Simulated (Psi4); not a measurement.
# B3LYP/6-31G(d) (Cartesian functions) run of C3H7B (SMILES C=CBC), part 2 of 2

Psi4 1.11. The steps go on from the part before.

## (3) The distorted shape at the same level

run.py reads:

```python
import psi4

psi4.set_memory(2200000000)
psi4.set_num_threads(1)
psi4.set_output_file('output.dat', False)

molecule = psi4.geometry("""
0 1
C     -3.33563117     0.68618601     2.12512364
C     -1.69459300    -0.29930616     0.47633760
B      1.13924029     0.38912107     0.57271363
C      3.08603615    -0.76077728    -1.32003606
H     -5.33968573     0.23567530     2.11510809
H     -2.70181703     2.00124642     3.56925234
H     -2.42837366    -1.61096507    -0.93358707
H      1.77740080     1.85932799     2.18502796
H      2.41866047    -0.27268748    -3.55816532
H      5.03453275    -0.14056917    -1.07285988
H      3.03822607    -2.83172814    -1.20136126
units bohr
symmetry c1
""")

options = {'basis': '6-31G*', 'puream': False, 'e_convergence': 1e-09, 'd_convergence': 1e-08, 'scf_type': 'pk', 'dft_radial_points': 99, 'dft_spherical_points': 590}
psi4.set_options(options)

result, w = psi4.energy('b3lyp', return_wfn=True)
psi4.oeprop(w, 'MAYER_INDICES', 'LOWDIN_CHARGES', 'MULLIKEN_CHARGES')
print('E =', round(result, 9))
```

Run with:

```sh
$ python run.py
```

output.dat:

```text
Psi4 1.11 release

   => Loading Basis Set <=

    Name: 6-31G*
    Role: ORBITAL
    Keyword: BASIS

         ---------------------------------------------------------
                                   SCF
                              RKS Reference
                        1 Threads,   2098 MiB Core
         ---------------------------------------------------------

  ==> Geometry <==

    Molecular point group: c1
    Full point group: C1

    Geometry (in Bohr), charge = 0, multiplicity = 1:

       Center              X                  Y                   Z               Mass
    ------------   -----------------  -----------------  -----------------  -----------------
         C           -3.169624619078     0.704099221434     1.703506731575    12.000000000000
         C           -1.528586449078    -0.281392948566     0.054720691575    12.000000000000
         B            1.305246840922     0.407034281434     0.151096721575    11.009305360000
         C            3.252042700922    -0.742864068566    -1.741652968425    12.000000000000
         H           -5.173679179078     0.253588511434     1.693491181575     1.007825032230
         H           -2.535810479078     2.019159631434     3.147635431575     1.007825032230
         H           -2.262367109078    -1.593051858566    -1.355203978425     1.007825032230
         H            1.943407350922     1.877241201434     1.763411051575     1.007825032230
         H            2.584667020922    -0.254774268566    -3.979782228425     1.007825032230
         H            5.200539300922    -0.122655958566    -1.494476788425     1.007825032230
         H            3.204232620922    -2.813814928566    -1.622978168425     1.007825032230

  Running in c1 symmetry.

  Rotational constants: A =      1.10675  B =      0.12625  C =      0.11607 [cm^-1]
  Rotational constants: A =  33179.51127  B =   3784.78441  C =   3479.58724 [MHz]
  Nuclear repulsion =   98.188331212326673

  Charge       = 0
  Multiplicity = 1
  Electrons    = 30
  Nalpha       = 15
  Nbeta        = 15

  ==> Algorithm <==

  SCF Algorithm Type is PK.
  DIIS enabled.
  MOM disabled.
  Fractional occupation disabled.
  Guess Type is SAD.
  Energy threshold   = 1.00e-09
  Density threshold  = 1.00e-08
  Integral threshold = 1.00e-12

  ==> Primary Basis <==

  Basis Set: 6-31G*
    Blend: 6-31G*
    Number of shells: 38
    Number of basis functions: 74
    Number of Cartesian functions: 74
    Spherical Harmonics?: false
    Max angular momentum: 2

  ==> DFT Potential <==

   => LibXC <=

    Version 7.1.2

   => Composite Functional: B3LYP <=

    B3LYP Hyb-GGA Exchange-Correlation Functional

    Deriv               =              1
    GGA                 =           TRUE
    Meta                =          FALSE

    Exchange Hybrid     =           TRUE
    MP2 Hybrid          =          FALSE

   => Exchange Functionals <=

    0.0800   Slater exchange
    0.7200         Becke 88

   => Exact (HF) Exchange <=

    0.2000               HF

   => Correlation Functionals <=

    0.1900   Vosko, Wilk & Nusair (VWN5_RPA)
    0.8100   Lee, Yang & Parr

   => LibXC Density Thresholds  <==

    XC_HYB_GGA_XC_B3LYP:  1.00E-15

   => Molecular Quadrature <=

    Radial Scheme          =       TREUTLER
    Pruning Scheme         =           NONE
    Nuclear Scheme         =       TREUTLER

    Blocking Scheme        =         OCTREE
    BS radius alpha        =              1
    Pruning alpha          =              1
    Radial Points          =             99
    Spherical Points       =            590
    Total Points           =         605084
    Total Blocks           =           4275
    Max Points             =            256
    Max Functions          =             73
    Weights Tolerance      =       1.00E-15

  ==> Integral Setup <==

  Using in-core PK algorithm.
   Calculation information:
      Number of atoms:                  11
      Number of AO shells:              38
      Number of primitives:             88
      Number of atomic orbitals:        74
      Number of basis functions:        74

      Integral cutoff                 1.00e-12
      Number of threads:                 1

  Performing in-core PK
  Using 7703400 doubles for integral storage.
  We computed 254851 shell quartets total.
  Whereas there are 274911 unique shell quartets.

  ==> DiskJK: Disk-Based J/K Matrices <==

    J tasked:                  Yes
    K tasked:                  Yes
    wK tasked:                  No
    Memory [MiB]:              474
    Schwarz Cutoff:          1E-12

  Cached 100.0% of DFT collocation blocks in 1.073 [GiB].

  Minimum eigenvalue in the overlap matrix is 5.1161853702E-03.
  Reciprocal condition number of the overlap matrix is 7.5268384395E-04.
    Using symmetric orthogonalization.

  ==> Pre-Iterations <==

  SCF Guess: Superposition of Atomic Densities via on-the-fly atomic UHF (no occupation information).

   -------------------------
    Irrep   Nso     Nmo
   -------------------------
     A         74      74
   -------------------------
    Total      74      74
   -------------------------

  ==> Iterations <==

                        Total Energy        Delta E     RMS |[F,P]|

   @RKS iter SAD:  -142.48647625430090   -1.42486e+02   0.00000e+00
   @RKS iter   1:  -143.00461656507298   -5.18140e-01   1.06346e-02 DIIS/ADIIS
   @RKS iter   2:  -142.92215315324398    8.24634e-02   1.15118e-02 DIIS/ADIIS
   @RKS iter   3:  -143.34522390892766   -4.23071e-01   1.10197e-03 DIIS/ADIIS
   @RKS iter   4:  -143.34666745411002   -1.44355e-03   8.86987e-04 DIIS/ADIIS
   @RKS iter   5:  -143.34897301495678   -2.30556e-03   8.20848e-05 DIIS
   @RKS iter   6:  -143.34899344814170   -2.04332e-05   2.28213e-05 DIIS
   @RKS iter   7:  -143.34899500505597   -1.55691e-06   5.26151e-06 DIIS
   @RKS iter   8:  -143.34899508317946   -7.81235e-08   1.57141e-06 DIIS
   @RKS iter   9:  -143.34899509049220   -7.31274e-09   2.78646e-07 DIIS
   @RKS iter  10:  -143.34899509075103   -2.58837e-10   3.65108e-08 DIIS
   @RKS iter  11:  -143.34899509075535   -4.32010e-12   5.28850e-09 DIIS
  Energy and wave function converged.

  ==> Post-Iterations <==

   Electrons on quadrature grid:
      Ntotal   =   29.9999978748 ; deviation = -2.125e-06

    Orbital Energies [Eh]
    ---------------------

    Doubly Occupied:

       1A    -10.199709     2A    -10.167273     3A    -10.166184
       4A     -6.737078     5A     -0.762618     6A     -0.681205
       7A     -0.575810     8A     -0.486779     9A     -0.433066
      10A     -0.410704    11A     -0.380846    12A     -0.370531
      13A     -0.314553    14A     -0.303532    15A     -0.281266

    Virtual:

      16A     -0.052992    17A      0.058808    18A      0.104415
      19A      0.122910    20A      0.144436    21A      0.153606
      22A      0.172923    23A      0.197630    24A      0.236124
      25A      0.280330    26A      0.312601    27A      0.364161
      28A      0.460530    29A      0.470535    30A      0.480995
      31A      0.518242    32A      0.568986    33A      0.572809
      34A      0.651569    35A      0.662100    36A      0.668797
      37A      0.712087    38A      0.734030    39A      0.805406
      40A      0.848875    41A      0.861426    42A      0.890983
      43A      0.894075    44A      0.934696    45A      0.953588
      46A      0.967746    47A      1.014725    48A      1.150854
      49A      1.218745    50A      1.245800    51A      1.248956
      52A      1.371341    53A      1.489418    54A      1.572010
      55A      1.620456    56A      1.652345    57A      1.729136
      58A      1.941901    59A      1.952388    60A      1.966902
      61A      2.040574    62A      2.135498    63A      2.173424
      64A      2.229825    65A      2.327486    66A      2.387475
      67A      2.405928    68A      2.519996    69A      2.760413
      70A      2.825959    71A      3.545580    72A      4.129598
      73A      4.257952    74A      4.352312

    Final Occupation by Irrep:
              A
    DOCC [    15 ]
    NA   [    15 ]
    NB   [    15 ]

  @RKS Final Energy:  -143.34899509075535

   => Energetics <=

    Nuclear Repulsion Energy =             98.1883312123266734
    One-Electron Energy =                -385.2064143391507969
    Two-Electron Energy =                 162.1845406811618489
    DFT Exchange-Correlation Energy =     -18.5154526450930597
    Empirical Dispersion Energy =           0.0000000000000000
    VV10 Nonlocal Energy =                  0.0000000000000000
    Total Energy =                       -143.3489950907553521

Computation Completed

Properties will be evaluated at   0.000000,   0.000000,   0.000000 [a0]

Properties computed using the SCF density matrix

 Multipole Moments:

 ------------------------------------------------------------------------------------
     Multipole            Electronic (a.u.)      Nuclear  (a.u.)        Total (a.u.)
 ------------------------------------------------------------------------------------

 L = 1.  Multiply by 2.5417464519 to convert [e a0] to [Debye]
 Dipole X            :         -1.0813790            0.8102135           -0.2711655
 Dipole Y            :          0.3848389           -0.5200830           -0.1352441
 Dipole Z            :          0.9625977           -0.9929732           -0.0303754
 Magnitude           :                                                    0.3045396

 ------------------------------------------------------------------------------------

	total time  =         14 seconds =       0.23 minutes

Properties will be evaluated at   0.000000,   0.000000,   0.000000 [a0]
OEProp: No title given, name of density matrix used for the following properties is 'SCF density'
  Mulliken Charges: (a.u.)
   Center  Symbol    Alpha    Beta     Spin     Total
       1     C     3.15722  3.15722  0.00000 -0.31445
       2     C     3.06076  3.06076  0.00000 -0.12152
       3     B     2.39896  2.39896  0.00000  0.20208
       4     C     3.28262  3.28262  0.00000 -0.56525
       5     H     0.42804  0.42804  0.00000  0.14392
       6     H     0.42182  0.42182  0.00000  0.15636
       7     H     0.44167  0.44167  0.00000  0.11665
       8     H     0.52344  0.52344  0.00000 -0.04687
       9     H     0.44217  0.44217  0.00000  0.11567
      10     H     0.42259  0.42259  0.00000  0.15481
      11     H     0.42070  0.42070  0.00000  0.15860

   Total alpha = 15.00000, Total beta = 15.00000, Total charge = -0.00000

  Lowdin Charges: (a.u.)
   Center  Symbol    Alpha    Beta     Spin     Total
       1     C     3.12109  3.12109  0.00000 -0.24218
       2     C     3.09008  3.09008  0.00000 -0.18016
       3     B     2.53419  2.53419  0.00000 -0.06837
       4     C     3.23692  3.23692  0.00000 -0.47385
       5     H     0.42336  0.42336  0.00000  0.15328
       6     H     0.42135  0.42135  0.00000  0.15731
       7     H     0.42839  0.42839  0.00000  0.14321
       8     H     0.48043  0.48043  0.00000  0.03914
       9     H     0.42961  0.42961  0.00000  0.14079
      10     H     0.42038  0.42038  0.00000  0.15925
      11     H     0.41421  0.41421  0.00000  0.17157

  Total alpha = 15.00000, Total beta = 15.00000, Total charge = -0.00000

  Mayer Bond Indices:

  Irrep: 1 Size: 11 x 11

                 1                   2                   3                   4                   5

    1     0.00000000000000     1.88037434892533     0.14494398656957     0.00602879616658     0.92738989069395
    2     1.88037434892533     0.00000000000000     1.09776647889794    -0.00370567659918    -0.00413416741849
    3     0.14494398656957     1.09776647889794     0.00000000000000     1.02428550205492     0.01257143632190
    4     0.00602879616658    -0.00370567659918     1.02428550205492     0.00000000000000     0.00224527433384
    5     0.92738989069395    -0.00413416741849     0.01257143632190     0.00224527433384     0.00000000000000
    6     0.92818641156162    -0.01003228833475     0.00493410383562     0.00010398916065    -0.00884979815367
    7    -0.01176881068684     0.92636911572751    -0.00886651933710     0.00122925213972     0.00155302602200
    8     0.00055375670985    -0.00987151463563     0.96270067713588    -0.00929390892390     0.00071877891613
    9     0.00486208598592     0.00057952145781     0.02465024429128     0.93660040756302    -0.00000925170869
   10     0.00096024846364     0.00492215296075    -0.00258162980287     0.94448207807022     0.00030159699964
   11     0.00284654194209     0.00019796775873     0.01576214007410     0.92684898322013    -0.00001449602844

                 6                   7                   8                   9                  10

    1     0.92818641156162    -0.01176881068684     0.00055375670985     0.00486208598592     0.00096024846364
    2    -0.01003228833475     0.92636911572751    -0.00987151463563     0.00057952145781     0.00492215296075
    3     0.00493410383562    -0.00886651933710     0.96270067713588     0.02465024429128    -0.00258162980287
    4     0.00010398916065     0.00122925213972    -0.00929390892390     0.93660040756302     0.94448207807022
    5    -0.00884979815367     0.00155302602200     0.00071877891613    -0.00000925170869     0.00030159699964
    6     0.00000000000000     0.01380192122341     0.00625086388877     0.00006205887397     0.00003478462151
    7     0.01380192122341     0.00000000000000     0.00782309401422     0.00090377238039     0.00026898142878
    8     0.00625086388877     0.00782309401422     0.00000000000000     0.00335198780398     0.00119362629865
    9     0.00006205887397     0.00090377238039     0.00335198780398     0.00000000000000    -0.00640358339448
   10     0.00003478462151     0.00026898142878     0.00119362629865    -0.00640358339448     0.00000000000000
   11     0.00004294802588     0.00072963836352     0.00289541476584    -0.00753421321089    -0.01074644452243

                11

    1     0.00284654194209
    2     0.00019796775873
    3     0.01576214007410
    4     0.92684898322013
    5    -0.00001449602844
    6     0.00004294802588
    7     0.00072963836352
    8     0.00289541476584
    9    -0.00753421321089
   10    -0.01074644452243
   11     0.00000000000000

  Atomic Valences:

 #  #
 Irrep: 1
      1:    3.884377256331715
      2:    3.882465938740017
      3:    3.276166420041253
      4:    3.828824697186016
      5:    0.931772289978166
      6:    0.934534994703024
      7:    0.932043471275608
      8:    0.966322775973785
      9:    0.957063030042308
     10:    0.932431811123415
     11:    0.931028480388536
```

The script printed:

```text
E = -143.348995091
```

It took 16 s on 1 thread of Intel Xeon Platinum 8488C (Sapphire Rapids), shared host; peak memory 1.4 GiB.

## (4) Summary of results

What follows sums up all 2 parts.

At B3LYP/6-31G* (Cartesian functions):

| quantity | value |
| --- | --- |
| first shape: total energy | -143.36024 Eh |
| first shape: dipole moment | 0.82 D |
| first shape: HOMO energy | -7.67 eV |
| first shape: LUMO energy | -1.41 eV |
| first shape: HOMO–LUMO gap | 6.25 eV |
| distorted shape: total energy | -143.34900 Eh |
| distorted shape: dipole moment | 0.77 D |
| distorted shape: HOMO energy | -7.65 eV |
| distorted shape: LUMO energy | -1.44 eV |
| distorted shape: HOMO–LUMO gap | 6.21 eV |
| energy change with the C4–H9 bond stretched from 1.098 to 1.263 Å | 0.306 eV |

What this shows: With the C4–H9 bond stretched from 1.098 to 1.263 Å the energy rises by 0.31 eV (7.1 kcal/mol). The first shape isn't relaxed at this level, so the change isn't measured from a minimum. Mulliken charges (distorted shape) run from -0.57 on C4 to +0.20 on B3.
